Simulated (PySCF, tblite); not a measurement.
# C₅H₁₁BSi: geometry, infrared bands and NMR shifts

Wanted: the infrared bands and NMR shifts of C₅H₁₁BSi (`C=CBC[SiH2]C=C`), by calculation.

Computed with tblite 0.8.0 and PySCF 2.14.0, with density-fitted response routines of our own, on a single molecule in the gas phase. Atoms count from 0, in the outputs and in this text.

## (1) Starting geometry

18 atoms, charge 0, multiplicity 1; geometry from: force field or distance geometry start.

Bonds of the start (Å): C0–C1 1.34, C1–B2 1.58, B2–C3 1.59, C3–Si4 1.87, Si4–C5 1.86, C5–C6 1.34, C0–H7 1.08, C0–H8 1.08, C1–H9 1.08, B2–H10 1.17, C3–H11 1.10, C3–H12 1.13, Si4–H13 1.47, Si4–H14 1.47, C5–H15 1.07, C6–H16 1.09, C6–H17 1.08.

## (2) Optimising the geometry with GFN2-xTB

The job: settings as JSON, then the geometry in Å.

```
{"job": {"kind": "relax", "xc": "GFN2-xTB", "basis": "xTB"}, "charge": 0, "multiplicity": 1}
C      2.721300     0.211300    -1.347400
C      1.602600     0.396300    -0.630100
B      1.428100    -0.319000     0.772000
C      0.108400    -0.064000     1.629600
Si    -1.355100    -0.978600     0.907300
C     -1.839400    -0.231000    -0.723500
C     -2.226800     1.043900    -0.808400
H      2.823800     0.721100    -2.298500
H      3.524000    -0.430900    -1.001400
H      0.818200     1.039700    -0.989700
H      2.299300    -0.955500     1.225200
H     -0.113200     1.011600     1.698000
H      0.274900    -0.458600     2.673300
H     -1.003400    -2.393500     0.703200
H     -2.496400    -0.873900     1.826400
H     -1.796300    -0.842900    -1.602400
H     -2.273400     1.675400     0.080700
H     -2.505500     1.454700    -1.766200
```

Command:

```bash
> OMP_NUM_THREADS=1 python probes_run.py task.json out
```

This one command runs all jobs of the session in turn.

What it wrote:

```text
step      E/eV     max force
  0    -521.62280    1.735
  1    -521.71180    0.754
  2    -521.74167    0.468
  3    -521.75775    0.298
  4    -521.76841    0.210
  5    -521.77249    0.217
  6    -521.77736    0.164
  7    -521.78118    0.178
  8    -521.78427    0.141
  9    -521.78613    0.094
 10    -521.78775    0.123
 11    -521.78945    0.105
 12    -521.79092    0.099
 13    -521.79203    0.086
 14    -521.79295    0.077
 15    -521.79388    0.079
 16    -521.79479    0.086
 17    -521.79560    0.084
 18    -521.79636    0.072
 19    -521.79709    0.058
 20    -521.79773    0.067
 21    -521.79826    0.062
 22    -521.79873    0.070
 23    -521.79927    0.061
 24    -521.79983    0.059
 25    -521.80031    0.063
 26    -521.80070    0.050
 27    -521.80114    0.067
 28    -521.80173    0.080
 29    -521.80236    0.069
 30    -521.80281    0.036
 31    -521.80305    0.031
 32    -521.80325    0.034
 33    -521.80353    0.040
 34    -521.80385    0.035
 35    -521.80409    0.030
 36    -521.80425    0.027
 37    -521.80439    0.033
 38    -521.80457    0.033
 39    -521.80476    0.030
 40    -521.80491    0.026
 41    -521.80503    0.023
 42    -521.80518    0.034
 43    -521.80540    0.045
 44    -521.80565    0.042
 45    -521.80587    0.037
 46    -521.80604    0.039
 47    -521.80623    0.044
 48    -521.80648    0.059
 49    -521.80676    0.049
 50    -521.80700    0.032
 51    -521.80719    0.032
 52    -521.80742    0.050
 53    -521.80774    0.069
 54    -521.80810    0.057
 55    -521.80838    0.037
 56    -521.80859    0.033
 57    -521.80881    0.052
 58    -521.80909    0.068
 59    -521.80936    0.053
 60    -521.80955    0.029
 61    -521.80968    0.027
 62    -521.80983    0.043
 63    -521.81005    0.062
 64    -521.81033    0.054
 65    -521.81066    0.048
 66    -521.81090    0.046
 67    -521.81121    0.052
 68    -521.81161    0.059
 69    -521.81195    0.038
 70    -521.81213    0.030
 71    -521.81225    0.024
 72    -521.81239    0.032
 73    -521.81254    0.036
 74    -521.81267    0.036
 75    -521.81279    0.026
 76    -521.81293    0.030
 77    -521.81306    0.032
 78    -521.81321    0.027
 79    -521.81332    0.030
 80    -521.81344    0.027
 81    -521.81360    0.039
 82    -521.81380    0.041
 83    -521.81399    0.030
 84    -521.81414    0.032
 85    -521.81429    0.029
 86    -521.81449    0.033
 87    -521.81474    0.037
 88    -521.81502    0.044
 89    -521.81532    0.055
 90    -521.81560    0.042
 91    -521.81597    0.062
 92    -521.81633    0.050
 93    -521.81694    0.043
 94    -521.81711    0.036
 95    -521.81738    0.031
 96    -521.81766    0.031
 97    -521.81800    0.033
 98    -521.81830    0.035
 99    -521.81855    0.039
100    -521.81875    0.033
101    -521.81897    0.043
102    -521.81927    0.039
103    -521.81964    0.055
104    -521.82018    0.045
105    -521.82061    0.046
106    -521.82101    0.055
107    -521.82169    0.065
108    -521.82279    0.071
109    -521.82353    0.160
110    -521.82468    0.094
111    -521.82577    0.117
112    -521.82692    0.080
113    -521.82745    0.061
114    -521.82793    0.049
115    -521.82831    0.037
116    -521.82848    0.033
117    -521.82867    0.044
118    -521.82889    0.040
119    -521.82921    0.050
120    -521.82957    0.058
121    -521.83005    0.048
122    -521.83038    0.053
123    -521.83062    0.045
124    -521.83087    0.044
125    -521.83118    0.050
126    -521.83160    0.049
127    -521.83203    0.046
128    -521.83231    0.041
129    -521.83254    0.040
130    -521.83279    0.039
131    -521.83309    0.043
132    -521.83342    0.031
133    -521.83367    0.026
134    -521.83379    0.023
135    -521.83385    0.021
136    -521.83391    0.018
137    -521.83400    0.025
138    -521.83408    0.021
139    -521.83412    0.018
140    -521.83416    0.016
141    -521.83422    0.020
142    -521.83431    0.023
143    -521.83441    0.028
144    -521.83448    0.026
145    -521.83453    0.019
146    -521.83458    0.014
147    -521.83462    0.014
148    -521.83467    0.016
149    -521.83473    0.019
150    -521.83479    0.020
151    -521.83486    0.022
152    -521.83496    0.024
153    -521.83507    0.023
154    -521.83521    0.024
155    -521.83534    0.025
156    -521.83544    0.020
157    -521.83551    0.016
158    -521.83555    0.020
159    -521.83560    0.023
160    -521.83570    0.031
161    -521.83585    0.042
162    -521.83608    0.044
163    -521.83640    0.046
164    -521.83686    0.052
165    -521.83747    0.052
166    -521.83810    0.069
167    -521.83850    0.087
168    -521.83813    0.148
169    -521.83891    0.083
170    -521.83911    0.048
171    -521.83924    0.030
172    -521.83932    0.023
173    -521.83936    0.033
174    -521.83940    0.022
175    -521.83943    0.008
```

Hardware: 1 thread of Arm Neoverse N1, shared host.

Relaxation path: (not every step is listed)

```csv
step,energy from step 0 (eV),largest force (eV/Å)
0,0.0000,1.7355
1,-0.0890,0.7544
2,-0.1189,0.4680
3,-0.1350,0.2981
4,-0.1456,0.2098
5,-0.1497,0.2165
6,-0.1546,0.1636
7,-0.1584,0.1781
8,-0.1615,0.1412
24,-0.1770,0.0589
40,-0.1821,0.0260
56,-0.1858,0.0329
72,-0.1896,0.0319
88,-0.1922,0.0439
104,-0.1974,0.0446
120,-0.2068,0.0580
136,-0.2111,0.0177
152,-0.2122,0.0241
168,-0.2153,0.1484
170,-0.2163,0.0483
171,-0.2164,0.0297
172,-0.2165,0.0226
173,-0.2166,0.0329
174,-0.2166,0.0221
175,-0.2166,0.0083
```

Distances of close pairs at the start and the end, largest changes first:

```csv
bond,before (Å),after (Å),change (Å)
C3–Si4,1.871,1.921,+0.050
B2–C3,1.594,1.552,-0.042
C3–H12,1.128,1.089,-0.039
C1–B2,1.584,1.552,-0.032
Si4–C5,1.858,1.883,+0.025
C6–H16,1.092,1.078,-0.013
C5–H15,1.072,1.085,+0.013
C5–C6,1.335,1.324,-0.011
```

The final coordinates are the input of the step that follows.

## (3) Vibrational analysis with GFN2-xTB

The job: settings as JSON, then the geometry in Å.

```
{"job": {"kind": "ir", "xc": "GFN2-xTB", "basis": "xTB"}, "charge": 0, "multiplicity": 1}
C      2.715632     0.280806    -1.366128
C      1.774755     0.485225    -0.445795
B      1.428873    -0.515382     0.688905
C      0.329523    -0.153820     1.723431
Si    -1.367786    -0.748241     1.049082
C     -1.635269    -0.060828    -0.683879
C     -2.597753     0.776307    -1.037822
H      2.943508     0.992469    -2.146877
H      3.308043    -0.621011    -1.370133
H      1.223582     1.420436    -0.505895
H      1.968701    -1.556777     0.728447
H      0.235626     0.919037     1.894119
H      0.458404    -0.634823     2.692045
H     -1.410775    -2.217117     0.992343
H     -2.422016    -0.263293     1.952500
H     -0.925349    -0.374121    -1.442203
H     -3.332479     1.124075    -0.329362
H     -2.703981     1.153374    -2.044423
```

What it wrote:

```text
mode    cm-1     km/mol
  1      32.2      0.03
  2      46.8      0.28
  3      47.3      0.10
  4     102.2      0.13
  5     147.0      1.10
  6     195.0      0.33
  7     250.8      0.28
  8     289.9      0.72
  9     408.6      5.04
 10     458.5     13.88
 11     481.6      0.89
 12     504.2     55.57
 13     581.3      8.91
 14     654.0     31.77
 15     686.9    144.09
 16     711.1      0.50
 17     767.1    250.54
 18     776.9    163.41
 19     780.8    254.30
 20     891.3     46.52
 21     920.8     20.06
 22     931.3     14.14
 23     950.6     31.23
 24    1008.9      4.06
 25    1030.7     14.96
 26    1043.2     33.90
 27    1043.9      9.10
 28    1085.1     40.90
 29    1093.3    142.59
 30    1179.5    213.87
 31    1274.9      1.55
 32    1309.8     16.34
 33    1418.4     10.68
 34    1421.8      1.49
 35    1468.5      0.18
 36    1648.4     51.97
 37    1670.0     15.62
 38    2192.6    465.71
 39    2203.5    206.85
 40    2609.5    157.38
 41    2976.3     34.61
 42    2992.4     41.27
 43    3002.8     72.53
 44    3016.3     37.49
 45    3064.3     46.51
 46    3068.6     45.94
 47    3095.2     54.24
 48    3098.3     44.45
```

Hardware: 1 thread of Arm Neoverse N1, shared host.

Which atoms move in the most intense modes:

```csv
cm⁻¹,km/mol,atoms
687,144.1,"H14 32 %, H13 29 %, C5 13 %"
767,250.5,"H12 17 %, C3 17 %, Si4 14 %, H13 13 %"
777,163.4,"H10 24 %, C3 21 %, B2 15 %, H11 11 %"
781,254.3,"H14 42 %, H13 41 %"
1180,213.9,"B2 51 %, H10 16 %"
2193,465.7,"H14 63 %, H13 33 %"
2204,206.8,"H13 64 %, H14 34 %"
2610,157.4,H10 92 %
```

## (4) NMR shieldings: PBE0/pcSseg-1

The job, as its differences from that of step 3:

```diff
@@ -1,2 +1,2 @@
-{"job": {"kind": "ir", "xc": "GFN2-xTB", "basis": "xTB"}, "charge": 0, "multiplicity": 1}
+{"job": {"kind": "nmr", "xc": "PBE0", "basis": "pcSseg-1"}, "charge": 0, "multiplicity": 1}
 C      2.715632     0.280806    -1.366128
```

With the program's defaults for keys left out, this is: GIAO PBE0/pcSseg-1 NMR shielding, non-relativistic, gas phase.

What it wrote:

```text
coarse grid: 14960 points
cycle   1  E = -510.8980431897  dE =  4.599e-01  |g| = 4.862e-01  |ddm| = 3.683e+00
cycle   2  E = -510.8795108020  dE =  1.853e-02  |g| = 5.509e-01  |ddm| = 9.162e-01
cycle   3  E = -510.9606656307  dE = -8.115e-02  |g| = 9.766e-02  |ddm| = 5.676e-01
cycle   4  E = -510.9629670806  dE = -2.301e-03  |g| = 3.395e-02  |ddm| = 1.021e-01
cycle   5  E = -510.9632680927  dE = -3.010e-04  |g| = 6.056e-03  |ddm| = 2.941e-02
cycle   6  E = -510.9632778173  dE = -9.725e-06  |g| = 2.081e-03  |ddm| = 7.863e-03
final grid: 138272 points
cycle   7  E = -511.0031334783  dE = -3.108e-05  |g| = 8.155e-03  |ddm| = 2.615e-02
cycle   8  E = -511.0031273567  dE =  6.122e-06  |g| = 9.517e-03  |ddm| = 1.454e-02
cycle   9  E = -511.0031508556  dE = -2.350e-05  |g| = 1.218e-03  |ddm| = 7.967e-03
cycle  10  E = -511.0031512318  dE = -3.762e-07  |g| = 2.427e-04  |ddm| = 1.070e-03
cycle  11  E = -511.0031512461  dE = -1.439e-08  |g| = 6.571e-05  |ddm| = 2.299e-04
cycle  12  E = -511.0031512472  dE = -1.006e-09  |g| = 2.052e-05  |ddm| = 6.911e-05
cycle  13  E = -511.0031512473  dE = -1.061e-10  |g| = 5.621e-06  |ddm| = 2.530e-05
converged SCF energy = -511.0031512473

GIAO shielding tensors (ppm)
atom      isotropic    diamagn.    paramagn.     s11        s22        s33       span
  0 C       32.357     253.423    -221.065    -85.350     24.980    157.443    242.793
  1 C       31.526     259.671    -228.145    -92.800     18.326    169.052    261.851
  2 B       28.581     193.257    -164.677    -42.965      9.886    118.821    161.785
  3 C      161.693     258.434     -96.741    130.024    169.449    185.607     55.583
  4 Si     397.377     881.440    -484.063    364.445    393.827    433.859     69.414
  5 C       43.312     263.372    -220.060    -77.114     29.249    177.802    254.916
  6 C       45.312     252.995    -207.683    -78.725     52.444    162.216    240.941
  7 H       24.882      29.759      -4.878     21.765     24.751     28.129      6.363
  8 H       25.132      30.461      -5.329     21.630     25.143     28.621      6.991
  9 H       24.602      35.316     -10.715     18.872     25.380     29.553     10.680
 10 H       24.697      31.931      -7.234     19.184     26.804     28.103      8.919
 11 H       30.104      33.689      -3.585     27.571     27.981     34.760      7.189
 12 H       30.049      30.445      -0.397     26.728     27.397     36.022      9.294
 13 H       27.113      29.428      -2.315     24.198     25.274     31.869      7.671
 14 H       27.145      29.751      -2.607     24.146     25.593     31.694      7.548
 15 H       25.484      35.443      -9.959     22.281     25.228     28.942      6.661
 16 H       25.514      30.623      -5.109     21.868     25.036     29.638      7.770
 17 H       25.395      30.240      -4.845     22.061     24.793     29.331      7.270
```

It took 63 s on 1 thread of Arm Neoverse N1, shared host; peak memory 0.82 GiB.

The references, computed at this level on geometries of the same kind, shield at (ppm): ¹H TMS 31.72, ¹³C TMS 186.9, ²⁹Si TMS 349.2, ¹¹B BF3·OEt2 100.1. Their shielding less the atom's gives the shift. The references are single molecules in the gas phase. Atoms listed in one row are averaged.

```csv
atoms,environment,σ (ppm),δ (ppm),δ scaled to CDCl3
C1,alkene CH,31.5,155.4,149.8
C0,terminal =CH2 carbon,32.4,154.6,148.9
C5,alkene CH,43.3,143.6,138.3
C6,terminal =CH2 carbon,45.3,141.6,136.3
C3,sp3 CH2 bonded to B and Si,161.7,25.2,22.7
H9,hydrogen on an alkene CH,24.60,7.12,6.81
H10,hydrogen on a boron bonded to 2 C,24.70,7.02,–
H7,hydrogen on a terminal =CH2 carbon,24.88,6.84,6.55
H8,hydrogen on a terminal =CH2 carbon,25.13,6.59,6.31
H17,hydrogen on a terminal =CH2 carbon,25.40,6.32,6.07
H15,hydrogen on an alkene CH,25.48,6.23,5.98
H16,hydrogen on a terminal =CH2 carbon,25.51,6.20,5.95
"H13, H14",hydrogen on a silicon bonded to 2 C,27.13,4.59,–
"H11, H12",hydrogen on an sp3 CH2 bonded to B and Si,30.08,1.64,1.65
B2,"boron bonded to 2 C, H",28.6,71.5,–
Si4,"silicon bonded to 2 C, 2 H",397.4,-48.2,–
```

The scaled column applies a straight-line fit of computed shieldings to shifts measured in CDCl3 (root-mean-square error 0.16 ppm for H, 1.9 ppm for C).

The run also stored atomic charges by several schemes (e):

```csv
atoms,Mulliken,IAO,Hirshfeld,ESP fit
C0,-0.12,-0.23,-0.06,-0.32
C1,-0.40,-0.27,-0.12,-0.25
B2,0.32,0.12,0.13,0.37
C3,-0.73,-0.66,-0.22,-0.60
Si4,0.67,0.78,0.35,0.49
C5,-0.50,-0.42,-0.14,-0.29
C6,-0.15,-0.28,-0.08,-0.34
```

Mayer bond orders: C0–C1 1.93, C1–B2 1.02, B2–C3 1.05, C3–Si4 0.88, Si4–C5 0.89, C5–C6 2.00.

The fields below are evaluated on a grid from the run's orbitals.

Frontier orbitals at PBE0/pcSseg-1, with the share of their density that lies nearest to each atom:

```csv
orbital,energy (eV),lies on
HOMO,-7.87,"C5, C6 about 27 % each; C3 11 %"
LUMO,-1.64,B2 34 %; C0 22 %; C1 10 %
```

ELF in a plane through or near 7 of the atoms.

Ten even steps from ' ' (0.00) to '@' (1.00):
```
                                                        
                                                        
                                                        
                        **@@@@++                        
                      ..%%@@@@##        ..              
                      ..**@@@@**....--%%@@@@++          
                ..::::**##==++##++--@@@@@@@@@@..        
                ..::  ==@@++**@@==..%%@@@@@@@@::        
              ..==**--..**##**##..  ++@@@@@@++          
          ::--==++##@@%%--....::++++--..                
        ..==++####--==**--    --####--    ....          
        ..====--%%**--**==  ..==**##**==%%@@@@==        
        ..##@@##++======::  ..==##%%**::@@@@@@**        
        ++@@@@@@##..          ..--++++--**##**..        
        ==@@@@@@**              ..##@@@@%%::            
          --**++..              ..%%@@@@@@==            
                                  **@@@@%%::            
                                      ..                
                                                        
                                                        
```
The map spans 12.2 Å across and 10.7 Å up, centred on the molecule. Atoms in the plane (x, y in Å): C1 (-1.8, -0.4), C3 (0.0, 1.6), C6 (2.4, -1.6), H7 (-3.2, -1.9), H12 (0.0, 2.7), H14 (2.7, 1.5), H16 (3.3, -1.3).

log10 of the density (e/Å³) in the same plane.

Ten even steps from ' ' (-4.0) to '@' (0.9):
```
                                                        
                                                        
                    ....::----::....                    
                ....::--==++++==--::::::::....          
            ....::----==******++==----------::..        
          ..::::--==++++##%%%%**++++++++++==--::..      
          ..::--==++**####%%%%####**######**==--..      
        ..::--==++**##%%%%%%%%%%######%%%%**++--..      
      ..::--==++**##%%%%################**++==::..      
    ..::==++****##%%%%%%##******####****++==--::..      
    ::--==**####%%@@@@%%**++++**####****++++==--..      
    ::--++**%%%%%%%%%%##**++++**############**==::..    
    ::--++##%%%%%%##****++==++**##%%%%%%%%%%**==--..    
    ..--++##%%%%##++++====--==++**##%%%%%%##**==::..    
    ..::==++****++==----::::--==++**##%%##**==--..      
      ..::--====--::::..    ..--==++******++--..        
        ..::::::::..          ::--==++++==--::          
                                ..::----::::..          
                                                        
                                                        
```
The map spans 12.2 Å across and 10.7 Å up, centred on the molecule. Atoms in the plane (x, y in Å): C1 (-1.8, -0.4), C3 (0.0, 1.6), C6 (2.4, -1.6), H7 (-3.2, -1.9), H12 (0.0, 2.7), H14 (2.7, 1.5), H16 (3.3, -1.3).

On the surface of density 0.002 e/bohr³ the electrostatic potential runs from -0.54 V near C5 to 0.83 V near B2.

## (5) What came out

```
                                                              quantity                                                     value
                             strongest single infrared mode (GFN2-xTB)                                     2193 cm⁻¹, 466 km/mol
                                          zero-point energy (GFN2-xTB)                                             86.7 kcal/mol
                                ¹³C shifts against TMS (PBE0/pcSseg-1)                      155.4, 154.6, 143.6, 141.6, 25.2 ppm
¹H shifts against TMS (PBE0/pcSseg-1, means over atoms taken as alike)  7.12, 7.02, 6.84, 6.59, 6.32, 6.23, 6.20, 4.59, 1.64 ppm
                           ¹¹B shifts against BF3·OEt2 (PBE0/pcSseg-1)                                                  71.5 ppm
                               ²⁹Si shifts against TMS (PBE0/pcSseg-1)                                                 -48.2 ppm
                                 surface potential, least and greatest                                        -0.54 V and 0.83 V
```

In words: The optimisation took 175 steps and gained 0.217 eV; among the close pairs (by a distance rule), C3–Si4 changed most, from 1.871 to 1.921 Å. No mode is imaginary among the 48: a minimum at this level. The strongest single mode, at 2193 cm⁻¹, moves mainly H14 and H13. Unscaled tight-binding wavenumbers are off by several per cent, some by more. Its intensities can rank the bands wrongly. By nearest atom (PBE0/pcSseg-1), the HOMO sits on C5, C6 about 27 % each; C3 11 % and the LUMO on B2 34 %; C0 22 %.
